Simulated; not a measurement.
# SiBi3: structure types compared, part 2 of 3

2 trial structures of SiBi3 are relaxed, then compared.

DFT PBE, scalar-relativistic, plane waves, PAW. The steps go on from the part before.

### 5 Quick check of gap, pressure and forces (candidate B)

input.yaml reads:

```yaml
crystal:
  lattice:
    - [3.4255783028, 1.9777585551, 5.7648503364]
    - [-3.4255783028, 1.9777585551, 5.7648503364]
    - [0.0, -3.9555171104, 5.7648503364]
  atoms:
    - { symbol: Si, position: [0.5, 0.5, 0.5] }
    - { symbol: Si, position: [0.0, 0.0, 0.0] }
    - { symbol: Bi, position: [0.1775, 0.3225, 0.75] }
    - { symbol: Bi, position: [0.75, 0.1775, 0.3225] }
    - { symbol: Bi, position: [0.3225, 0.75, 0.1775] }
    - { symbol: Bi, position: [0.8225, 0.6775, 0.25] }
    - { symbol: Bi, position: [0.25, 0.8225, 0.6775] }
    - { symbol: Bi, position: [0.6775, 0.25, 0.8225] }
basis:
  ecutwfc: 420
kpoints:
  mp_grid: { grid: [3, 3, 3] }
hamiltonian:
  xc: pbe
scf:
  occupations: { method: gaussian, width: 0.1 }
  lower_state_search: "off"
output:
  forces: true
  stress: true
  eigenvalues: true
```

The run is started by

```console
$ dft run input.yaml --threads 1 --pin off --max-ram 2560MiB --backend cpu --events-out ev --progress --plain --runs-dir out
```

The log of the run, cut to the lines that bear on the results:

```text
Warning: RAYON_NUM_THREADS=1 ignored (pool sized by the plan → 1); use --threads N
[...]
Pseudopotentials: kind: paw
Pseudopotential: Si, paw, valence charge 4, recommended cutoff 420 eV (normal), Si.paw
Pseudopotential: Bi, paw, valence charge 15, recommended cutoff 420 eV (normal), Bi.paw
Functional definition: PBE
[...]
Crystal: 8 atoms, lattice volume = 234.340 Å³
[...]
  atom   5  Bi     0.56011326     0.97014462     0.00000000
  atom   6  Bi     1.12022652    -0.00000000    -0.00000000
  atom   7  Bi    -0.56011326     0.97014462     0.00000000
  atom   8  Bi    -0.56011326    -0.97014462    -0.00000000
[...]
--- Stress (GPa, compression-positive) ---
       17.694731       0.000000       0.000000
        0.000000      17.694731      -0.000000
        0.000000      -0.000000      17.739742
  P = ⅓ Tr σ = 17.7097 GPa (177.097 kbar)
--- Band table (eV; the first three rows and the last of 6) ---
[...]
```

It took 6.2 s on 1 thread of Arm Neoverse V1, shared host; peak memory 0.47 GiB.

Read-out: pressure 17.7 GPa, largest force 1.12 eV/Å, gap on this mesh none (metal). With stress or forces this large, a rough relaxation on a coarse mesh goes ahead of the careful one.

### 6 Coarse relaxation (candidate B)

input.yaml: that of step 5 with these lines changed.

```diff
@@ -27 +27,6 @@
   eigenvalues: true
+relax:
+  adjacent_minimum: "off"
+  f_tol: 0.04
+  max_steps: 70
+  cell: { stress_tol: 0.4 }
```

The run is started by

```console
$ dft run input.yaml --threads 1 --pin off --max-ram 2560MiB --backend cpu --events-out ev --progress --plain --runs-dir out
```

The log of the run:

```text
Warning: RAYON_NUM_THREADS=1 ignored (pool sized by the plan → 1); use --threads N
Engine: dft, aarch64-unknown-linux-gnu
Pseudopotentials: kind: paw
Pseudopotential: Si, paw, valence charge 4, recommended cutoff 420 eV (normal), Si.paw
Pseudopotential: Bi, paw, valence charge 15, recommended cutoff 420 eV (normal), Bi.paw
Functional definition: PBE
  parameter kappa = 0.804
  parameter beta = 0.06672455060314922
  exchange = pbe_x(kappa = kappa, mu = beta*pi^2/3)
  correlation = pbe_c(beta = beta)
Crystal: 8 atoms, lattice volume = 234.340 Å³
Basis set: ecut = 420 eV, 4579 PW (Γ), exchange–correlation on 96×96×96 points (8 copies of the dense FFT grid, shifted against one another)
Bands: 59, of which v1, the nominal top of the filled ones, is band 49 counted from 1 (48 counted from 0)
Symmetry: 12 space group operations
Space group: R-3c (ITA 167), of the structure as read, at distance tolerance 6.2e-5 Å
k-points: 6 of 27
Non-local potential: Si, projectors of the file, l = 0: 2, l = 1: 2, l = 2: 2
Non-local potential: Bi, projectors of the file, l = 0: 2, l = 1: 2, l = 2: 2, l = 3: 2
PAW form: soft (Blöchl's): semilocal exchange-correlation on the pseudo side does not see the compensation charge
PAW one-centre angular grid: Si, 110 points (default); XC on 64 Gauss nodes
PAW one-centre angular grid: Bi, 590 points (default); XC on 64 Gauss nodes
Initial density: superposition of atomic densities (neutral atoms: chi_scale 0, normalization atom), corrected by the library's trained network
Initial wavefunctions: pseudopotential atomic-orbital guess
Functional: x = pbe(κ = 0.804, μ = 0.2195149727645171), c = pbe(β = 0.06672455060314922)
SCF iter   1: F=—  HF=-75641.855770 eV  |F-HF|=—  |Δ(HF+E_count)|=         —  Δρ=2.79e-3  dr2=2.24e-2  ethr=1.77e-3  ⟨swp⟩=9.2  Hψ=1503  notcnv=0
preconditioner: auto → LDOS  [insulator: Δε(μ)=0.145 eV  Ē_g=18.666 eV  σ=0.100 eV  W_gap=0.61  n_scr=58 (ndim 8)  ℏωp=24.0 eV  f_vac=0.042  D(μ)=6.05/eV (n_scr^D=50)  ε∞_Penn≈2.7  β→1.0]
SCF iter   2: F=—  HF=-75641.855736 eV  |F-HF|=—  |Δ(HF+E_count)|=   3.41e-5  Δρ=8.60e-4  dr2=1.66e-3  ethr=2.28e-5  ⟨swp⟩=2.5  Hψ=677  notcnv=0
SCF iter   3: F=—  HF=-75641.856262 eV  |F-HF|=—  |Δ(HF+E_count)|=   5.25e-4  Δρ=4.32e-4  dr2=6.09e-4  ethr=1.70e-6  ⟨swp⟩=2.0  Hψ=624  notcnv=0
SCF iter   4: F=—  HF=-75641.856100 eV  |F-HF|=—  |Δ(HF+E_count)|=   1.62e-4  Δρ=1.42e-4  dr2=5.37e-5  ethr=6.21e-7  ⟨swp⟩=2.0  Hψ=624  notcnv=0
SCF iter   5: F=—  HF=-75641.855916 eV  |F-HF|=—  |Δ(HF+E_count)|=   1.83e-4  Δρ=3.48e-5  dr2=4.30e-6  ethr=5.48e-8  ⟨swp⟩=2.0  Hψ=624  notcnv=0
SCF iter   6: F=—  HF=-75641.855916 eV  |F-HF|=—  |Δ(HF+E_count)|=   4.06e-7  Δρ=9.63e-6  dr2=3.79e-7  ethr=4.39e-9  ⟨swp⟩=2.0  Hψ=613  notcnv=0
SCF iter   7: F=-75641.855916 eV  HF=-75641.855916 eV  |F-HF|=4.34e-9  |Δ(HF+E_count)|=   2.47e-8  Δρ=2.68e-6  dr2=2.77e-8  ethr=1.02e-10  ⟨swp⟩=11.0  Hψ=1704  notcnv=0
SCF 1 converged in 7 iterations: F = -75641.855916 eV  dr2 = 2.77e-8
relax step   1: F+E_penalty+E_count = -75641.85591610 eV  Δ(F+E_penalty+E_count) = +0.000e0 eV  max|allowed force component| = 1.120e0 eV/Å  Δτ_max = 0.0000 Å  P = +17.710 GPa  Ω = 234.340 Å³  (7 SCF iters, dr2 threshold 1.00e-7 eV, accepted)
Crystal: 8 atoms, lattice volume = 270.188 Å³
Basis set: ecut = 420 eV, 5247 PW (Γ), exchange–correlation on 96×96×96 points (8 copies of the dense FFT grid, shifted against one another)
Initial density: handed on by an earlier stage of this run
Initial wavefunctions: those handed on with the density
iter 1 solved again at ethr=3.33e-4 eV; its pass at ethr=3.10e-3 eV (dr2=3.26e-1 eV) is discarded
SCF iter   1: F=—  HF=-75644.809242 eV  |F-HF|=—  |Δ(HF+E_count)|=         —  Δρ=6.02e-3  dr2=3.31e-1  ethr=3.33e-4  ⟨swp⟩=1.2  Hψ=2083  notcnv=0
preconditioner: auto → LDOS  [metal: Δε(μ)=0.088 eV  Ē_g=18.165 eV  σ=0.100 eV  W_gap=0.44  n_scr=58 (ndim 8)  ℏωp=22.4 eV  f_vac=0.062  D(μ)=8.70/eV (n_scr^D=58)  β→1.0]
SCF iter   2: F=—  HF=-75644.721938 eV  |F-HF|=—  |Δ(HF+E_count)|=   8.73e-2  Δρ=2.10e-3  dr2=2.06e-2  ethr=3.33e-4  ⟨swp⟩=2.2  Hψ=489  notcnv=0
SCF iter   3: F=—  HF=-75644.721427 eV  |F-HF|=—  |Δ(HF+E_count)|=   5.11e-4  Δρ=1.15e-3  dr2=4.83e-3  ethr=2.10e-5  ⟨swp⟩=2.0  Hψ=646  notcnv=0
SCF iter   4: F=—  HF=-75644.719864 eV  |F-HF|=—  |Δ(HF+E_count)|=   1.56e-3  Δρ=3.09e-4  dr2=3.21e-4  ethr=4.93e-6  ⟨swp⟩=2.0  Hψ=646  notcnv=0
SCF iter   5: F=—  HF=-75644.719649 eV  |F-HF|=—  |Δ(HF+E_count)|=   2.15e-4  Δρ=6.69e-5  dr2=2.10e-5  ethr=3.28e-7  ⟨swp⟩=2.0  Hψ=646  notcnv=0
SCF iter   6: F=—  HF=-75644.719652 eV  |F-HF|=—  |Δ(HF+E_count)|=   2.04e-6  Δρ=3.36e-5  dr2=2.62e-6  ethr=2.15e-8  ⟨swp⟩=2.0  Hψ=647  notcnv=0
SCF iter   7: F=-75644.719652 eV  HF=-75644.719652 eV  |F-HF|=3.03e-8  |Δ(HF+E_count)|=   6.96e-8  Δρ=5.79e-6  dr2=8.17e-8  ethr=8.16e-10  ⟨swp⟩=7.8  Hψ=1612  notcnv=0
SCF 2 converged in 7 iterations: F = -75644.719652 eV  dr2 = 8.17e-8
relax step   2: F+E_penalty+E_count = -75644.71965161 eV  Δ(F+E_penalty+E_count) = -2.864e0 eV  max|allowed force component| = 6.722e-1 eV/Å  Δτ_max = 0.0812 Å  P = +5.484 GPa  Ω = 270.188 Å³  energy of the carried Pulay correction = -7.761e-3 eV  (7 SCF iters, dr2 threshold 8.00e-7 eV, accepted)
Crystal: 8 atoms, lattice volume = 281.528 Å³
Basis set: ecut = 420 eV, 5523 PW (Γ), exchange–correlation on 96×96×96 points (8 copies of the dense FFT grid, shifted against one another)
iter 1 solved again at ethr=2.02e-5 eV; its pass at ethr=3.10e-3 eV (dr2=1.98e-2 eV) is discarded
SCF iter   1: F=—  HF=-75645.766810 eV  |F-HF|=—  |Δ(HF+E_count)|=         —  Δρ=2.93e-3  dr2=1.86e-2  ethr=2.02e-5  ⟨swp⟩=3.0  Hψ=2167  notcnv=0
preconditioner: auto → LDOS  [insulator: Δε(μ)=0.135 eV  Ē_g=7.288 eV  σ=0.100 eV  W_gap=0.54  n_scr=58 (ndim 8)  ℏωp=13.6 eV  f_vac=0.032  D(μ)=9.34/eV (n_scr^D=64)  ε∞_Penn≈4.5  β→1.0]
SCF iter   2: F=—  HF=-75645.769010 eV  |F-HF|=—  |Δ(HF+E_count)|=   2.20e-3  Δρ=5.54e-4  dr2=1.74e-3  ethr=1.90e-5  ⟨swp⟩=2.0  Hψ=463  notcnv=0
SCF iter   3: F=—  HF=-75645.769462 eV  |F-HF|=—  |Δ(HF+E_count)|=   4.53e-4  Δρ=1.93e-4  dr2=1.58e-4  ethr=1.78e-6  ⟨swp⟩=2.8  Hψ=677  notcnv=0
SCF iter   4: F=—  HF=-75645.769314 eV  |F-HF|=—  |Δ(HF+E_count)|=   1.48e-4  Δρ=1.32e-4  dr2=6.84e-5  ethr=1.62e-7  ⟨swp⟩=2.0  Hψ=645  notcnv=0
SCF iter   5: F=—  HF=-75645.769290 eV  |F-HF|=—  |Δ(HF+E_count)|=   2.41e-5  Δρ=2.18e-5  dr2=1.30e-6  ethr=6.97e-8  ⟨swp⟩=2.0  Hψ=644  notcnv=0
SCF iter   6: F=-75645.769291 eV  HF=-75645.769291 eV  |F-HF|=2.70e-8  |Δ(HF+E_count)|=   9.55e-7  Δρ=5.05e-6  dr2=8.07e-8  ethr=8.16e-10  ⟨swp⟩=7.7  Hψ=1460  notcnv=0
SCF 3 converged in 6 iterations: F = -75645.769291 eV  dr2 = 8.07e-8
relax step   3: F+E_penalty+E_count = -75645.76929132 eV  Δ(F+E_penalty+E_count) = -1.050e0 eV  max|allowed force component| = 5.841e-1 eV/Å  Δτ_max = 0.1949 Å  P = +0.962 GPa  Ω = 281.528 Å³  energy of the carried Pulay correction = -9.993e-3 eV  (6 SCF iters, dr2 threshold 8.00e-7 eV, accepted)
[... 11 lines left out ...]
relax step   4: F+E_penalty+E_count = -75646.57832014 eV  Δ(F+E_penalty+E_count) = -8.090e-1 eV  max|allowed force component| = 6.988e-1 eV/Å  Δτ_max = 0.1980 Å  P = -1.655 GPa  Ω = 281.326 Å³  energy of the carried Pulay correction = -9.954e-3 eV  (6 SCF iters, dr2 threshold 8.00e-7 eV, accepted)
[... 10 lines left out ...]
relax step   5: F+E_penalty+E_count = -75647.52705783 eV  Δ(F+E_penalty+E_count) = -9.487e-1 eV  max|allowed force component| = 5.548e-1 eV/Å  Δτ_max = 0.1908 Å  P = -3.307 GPa  Ω = 275.128 Å³  energy of the carried Pulay correction = -8.745e-3 eV  (5 SCF iters, dr2 threshold 8.00e-7 eV, accepted)
[... 11 lines left out ...]
relax step   6: F+E_penalty+E_count = -75648.46101430 eV  Δ(F+E_penalty+E_count) = -9.340e-1 eV  max|allowed force component| = 2.533e-1 eV/Å  Δτ_max = 0.1953 Å  P = -2.885 GPa  Ω = 257.792 Å³  energy of the carried Pulay correction = -5.205e-3 eV  (6 SCF iters, dr2 threshold 8.00e-7 eV, accepted)
[... 12 lines left out ...]
relax step   7: F+E_penalty+E_count = -75648.73954002 eV  Δ(F+E_penalty+E_count) = -2.785e-1 eV  max|allowed force component| = 1.506e-1 eV/Å  Δτ_max = 0.0548 Å  P = -0.728 GPa  Ω = 242.333 Å³  energy of the carried Pulay correction = -1.831e-3 eV  (6 SCF iters, dr2 threshold 8.00e-7 eV, accepted)
[... 10 lines left out ...]
relax step   8: F+E_penalty+E_count = -75648.77244165 eV  Δ(F+E_penalty+E_count) = -3.290e-2 eV  max|allowed force component| = 8.782e-2 eV/Å  Δτ_max = 0.0745 Å  P = +0.071 GPa  Ω = 237.207 Å³  energy of the carried Pulay correction = -6.639e-4 eV  (5 SCF iters, dr2 threshold 8.00e-7 eV, accepted)
[... 9 lines left out ...]
relax step   9: F+E_penalty+E_count = -75648.77822392 eV  Δ(F+E_penalty+E_count) = -5.782e-3 eV  max|allowed force component| = 7.489e-3 eV/Å  Δτ_max = 0.0252 Å  P = -0.046 GPa  Ω = 238.059 Å³  energy of the carried Pulay correction = -8.596e-4 eV  (4 SCF iters, dr2 threshold 4.82e-7 eV, accepted)
Initial wavefunctions: pseudopotential atomic-orbital guess (no wavefunctions were taken with the density)
iter 1 solved again at ethr=1.55e-7 eV; its pass at ethr=3.10e-3 eV (dr2=1.52e-4 eV) is discarded
SCF iter   1: F=—  HF=-75648.776206 eV  |F-HF|=—  |Δ(HF+E_count)|=         —  Δρ=3.62e-4  dr2=8.27e-6  ethr=1.55e-7  ⟨swp⟩=3.3  Hψ=2468  notcnv=0
preconditioner: auto → Resta (q_TF=auto, 2.353 Å⁻¹)  ε∞=2.7  [insulator: Δε(μ)=0.096 eV  Ē_g=18.246 eV  σ=0.100 eV  W_gap=0.50  n_scr=58 (ndim 8)  ℏωp=23.8 eV  f_vac=0.000  D(μ)=6.76/eV (n_scr^D=56)  ε∞_Penn≈2.7]
SCF iter   2: F=—  HF=-75648.778395 eV  |F-HF|=—  |Δ(HF+E_count)|=   2.19e-3  Δρ=1.83e-4  dr2=2.12e-6  ethr=8.44e-9  ⟨swp⟩=2.0  Hψ=435  notcnv=0
SCF iter   3: F=—  HF=-75648.779170 eV  |F-HF|=—  |Δ(HF+E_count)|=   7.74e-4  Δρ=3.60e-6  dr2=2.30e-8  ethr=2.16e-9  ⟨swp⟩=2.0  Hψ=419  notcnv=0
SCF iter   4: F=-75648.779170 eV  HF=-75648.779170 eV  |F-HF|=4.74e-9  |Δ(HF+E_count)|=   1.10e-7  Δρ=9.14e-7  dr2=1.87e-9  ethr=5.22e-12  ⟨swp⟩=7.5  Hψ=1661  notcnv=0
SCF 10 converged in 4 iterations: F = -75648.779170 eV  dr2 = 1.87e-9
relax step  10: F+E_penalty+E_count = -75648.77916977 eV  Δ(F+E_penalty+E_count) = -9.458e-4 eV  max|allowed force component| = 7.494e-3 eV/Å  Δτ_max = 0.0000 Å  P = -0.055 GPa  Ω = 238.059 Å³  stress off target by 9.18e-2 GPa  SCF on the basis re-selected at this cell (its energy is not comparable with the rows above)  (4 SCF iters)
basis re-selected at this cell: Δ(F+E_penalty+E_count) = -9.458e-4 eV, ΔP = -0.009 GPa vs the last step (what re-selecting the basis moved, of the pressure what is left beyond the Pulay correction that the steps carried, after the strain that the cell walked since its last selection, with what the two solves' SCF thresholds leave and, on support functions, any second-order correction that the steps lacked; it is no measure of the basis error at this ecutwfc). This SCF's stress stands 9.18e-2 GPa from its target on what of the cell is left free (relax.cell.stress_tol is 4.00e-1 GPa) and its largest allowed force component is 7.49e-3 eV/Å (relax.f_tol is 4.00e-2 eV/Å): within both
SCF converged after 4 iterations
Free energy (F): -75648.779170 eV
Harris-Foulkes:  -75648.779170 eV  (|F-HF|=4.74e-9)
Internal energy: -75648.745360 eV  (E = F + TS)
E sigma→0 (E₀):  -75648.762265 eV
Entropy (-TS):   -0.033810 eV (-4.226 meV/atom)
Fermi energy:    9.935356 eV
--- Per-component energies (eV) ---
  E_band       = -596.112284
  E_kinetic    = 1888.436062
  E_local      = -9199.811512  (includes V_loc(G=0)·N_el)
  E_nonlocal   = 3410.874536
  E_hartree    = 2990.693065
  E_xc         = -1016.300483
  E_vxc        = -956.511002  (∫ρ·V_xc dr)
  E_paw        = -65003.370733  (= ΣΔE_a)
  E_vpaw       = -1720.484377  (= ΣTr[D̂ρ^β])
  E_aug_tail   = -0.002579  (compensation charges beyond the density's cutoff)
  E_ewald      = -8719.263716
  E_smearing   = -0.033810  (= −TS)
  E_closure    = -0.000000  (closes the sum)
  Σ components = -75648.779170   (vs F -75648.779170, Δ=0.00e0)
--- Forces (eV/Å), atoms counted from 1 ---
  atom   1  Si     0.00000000     0.00000000    -0.00000000
  atom   2  Si     0.00000000     0.00000000    -0.00000000
  atom   3  Bi    -0.00749424     0.00000000    -0.00000000
  atom   4  Bi     0.00374712    -0.00649020    -0.00000000
  atom   5  Bi     0.00374712     0.00649020     0.00000000
  atom   6  Bi     0.00749424    -0.00000000     0.00000000
  atom   7  Bi    -0.00374712     0.00649020     0.00000000
  atom   8  Bi    -0.00374712    -0.00649020    -0.00000000
  max |Σ_I F_I| component: 2.78e-17 eV/Å
--- Stress (GPa, compression-positive) ---
       -0.091800       0.000000      -0.000000
        0.000000      -0.091800      -0.000000
       -0.000000      -0.000000       0.018137
  P = ⅓ Tr σ = -0.0552 GPa (-0.552 kbar)
--- Band table (eV; the first three rows and the last of 6) ---
  k-point 0: bands = ["-12.9034", "-12.9011", "-12.9011", "-12.8724", "-12.8627", "-12.8597", "-12.8597", "-12.8452", "-12.8452", "-12.8375", "-12.8375", "-12.8365", "-12.8328", "-12.8291", "-12.8291", "-12.8199", "-12.8146", "-12.8146", "-12.7904", "-12.7888", "-12.7888", "-12.7764", "-12.7764", "-12.7756", "-12.7747", "-12.7747", "-12.7723", "-12.7550", "-12.7382", "-12.7382", "-3.0584", "-0.5072", "-0.5072", "-0.2112", "-0.2112", "-0.0423", "2.1257", "3.8057", "5.3833", "5.3833", "5.8588", "6.1215", "6.6150", "6.6150", "7.4195", "9.8513", "9.8513", "10.3129", "10.3129", "10.6923", "11.6978", "11.6978", "12.0985", "12.8827", "12.8827", "13.4905", "13.8426", "14.2008", "14.2008"]
  k-point 1: bands = ["-12.9061", "-12.9046", "-12.8821", "-12.8685", "-12.8651", "-12.8597", "-12.8560", "-12.8553", "-12.8466", "-12.8460", "-12.8397", "-12.8303", "-12.8297", "-12.8277", "-12.8232", "-12.8189", "-12.8094", "-12.8071", "-12.7979", "-12.7902", "-12.7876", "-12.7841", "-12.7797", "-12.7769", "-12.7734", "-12.7727", "-12.7678", "-12.7609", "-12.7443", "-12.7394", "-2.6177", "-1.4456", "-0.5860", "-0.4541", "-0.1035", "-0.0057", "2.6785", "3.4271", "5.4070", "6.0247", "6.6206", "6.6987", "7.3679", "7.4666", "8.0001", "8.5380", "8.6389", "9.5397", "9.7785", "10.6693", "11.1915", "11.6804", "12.0036", "12.1576", "12.7477", "12.9255", "13.4026", "13.7816", "14.2678"]
  k-point 2: bands = ["-12.9072", "-12.8900", "-12.8807", "-12.8688", "-12.8682", "-12.8578", "-12.8550", "-12.8492", "-12.8490", "-12.8402", "-12.8374", "-12.8309", "-12.8297", "-12.8247", "-12.8210", "-12.8176", "-12.8125", "-12.8109", "-12.7996", "-12.7980", "-12.7893", "-12.7808", "-12.7799", "-12.7780", "-12.7723", "-12.7719", "-12.7697", "-12.7624", "-12.7553", "-12.7427", "-2.4579", "-0.9776", "-0.9462", "-0.8204", "-0.2680", "-0.2255", "2.7846", "3.8245", "5.7411", "6.6317", "6.7532", "6.9079", "7.2788", "7.5992", "7.6782", "7.9093", "9.2014", "9.6517", "9.8814", "10.2994", "10.4558", "11.1756", "11.8845", "12.0158", "12.3188", "13.2816", "13.5074", "13.7986", "14.0465"]
  k-point 5: bands = ["-12.8954", "-12.8847", "-12.8765", "-12.8718", "-12.8614", "-12.8613", "-12.8567", "-12.8551", "-12.8512", "-12.8429", "-12.8418", "-12.8272", "-12.8259", "-12.8245", "-12.8171", "-12.8111", "-12.8083", "-12.8043", "-12.7987", "-12.7980", "-12.7932", "-12.7880", "-12.7830", "-12.7764", "-12.7743", "-12.7732", "-12.7705", "-12.7609", "-12.7596", "-12.7574", "-1.8489", "-1.5876", "-1.3838", "-0.8720", "-0.2923", "0.0967", "3.0958", "3.3883", "5.9578", "6.2717", "6.7001", "7.5814", "7.6211", "8.2651", "8.2973", "8.8825", "9.0465", "9.3798", "9.4643", "9.9874", "10.3109", "11.0407", "11.1318", "11.3312", "11.6882", "12.4338", "13.0106", "13.2869", "13.9425"]
--- Relaxed structure (9 steps of the walk, 9 accepted, 1 SCFs on fresh bases) ---
  F+E_penalty+E_count = -75648.77916977 eV   max|allowed force component| = 7.494e-3 eV/Å   (the final SCF, on the basis selected at the relaxed cell)
  cell:  # Å, volume = 238.0586 Å³
    - [3.5437267247766164, 2.0459715784526082, 5.47233724079327]
    - [-3.5437267247766164, 2.0459715784526082, 5.47233724079327]
    - [-1.0086240489265108e-33, -4.091943157000142, 5.4723372407577795]
  atoms:
    - { symbol: Si, position: [0.5, 0.5, 0.5] }
    - { symbol: Si, position: [2.8030698107597117e-19, 5.968089193392451e-19, -8.771159004308363e-19] }
    - { symbol: Bi, position: [0.036757700507926816, 0.4632422994920732, 0.7500000000000001] }
    - { symbol: Bi, position: [0.75, 0.03675770050792676, 0.4632422994920732] }
    - { symbol: Bi, position: [0.4632422994920733, 0.7500000000000002, 0.03675770050792687] }
    - { symbol: Bi, position: [0.9632422994920734, 0.5367577005079269, 0.2500000000000002] }
    - { symbol: Bi, position: [0.25000000000000006, 0.9632422994920733, 0.5367577005079269] }
    - { symbol: Bi, position: [0.5367577005079269, 0.25000000000000017, 0.9632422994920736] }
```

It took 63 s on 1 thread of Arm Neoverse V1, shared host; peak memory 0.49 GiB.

Relaxation path:

| step | E - E(step 1) (eV/cell) | largest force component (eV/Å) | pressure (GPa) | volume (Å³) |
| --- | --- | --- | --- | --- |
| 1 | 0.0000 | 1.1202 | 17.71 | 234.34 |
| 2 | -2.8637 | 0.6722 | 5.48 | 270.19 |
| 3 | -3.9134 | 0.5841 | 0.96 | 281.53 |
| 4 | -4.7224 | 0.6988 | -1.66 | 281.33 |
| 5 | -5.6711 | 0.5548 | -3.31 | 275.13 |
| 6 | -6.6051 | 0.2533 | -2.89 | 257.79 |
| 7 | -6.8836 | 0.1506 | -0.73 | 242.33 |
| 8 | -6.9165 | 0.0878 | 0.07 | 237.21 |
| 9 | -6.9223 | 0.0075 | -0.05 | 238.06 |
| 10 | -6.9233 | 0.0075 | -0.06 | 238.06 |

Step 1 is the start. Step 10 repeats the geometry before it on a plane-wave basis chosen anew for that cell, so its energy need not be comparable with the rows above.

Lengths and angles in the start's conventional setting:

|  | before | after | change |
| --- | --- | --- | --- |
| a (Å) | 6.851 | 7.087 | +3.4 % |
| b (Å) | 6.851 | 7.087 | +3.4 % |
| c (Å) | 17.295 | 16.417 | -5.1 % |
| volume (Å³/atom) | 29.29 | 29.76 | +1.6 % |
| shortest distance (Å) | 2.497 | 2.888 | +15.7 % |
| space group (0.01 Å) | R-3c | R-3c | same |

The run keeps the 12 symmetry operations of the start, so it could not have lowered the symmetry.

(Part 2 of 3 ends here.)
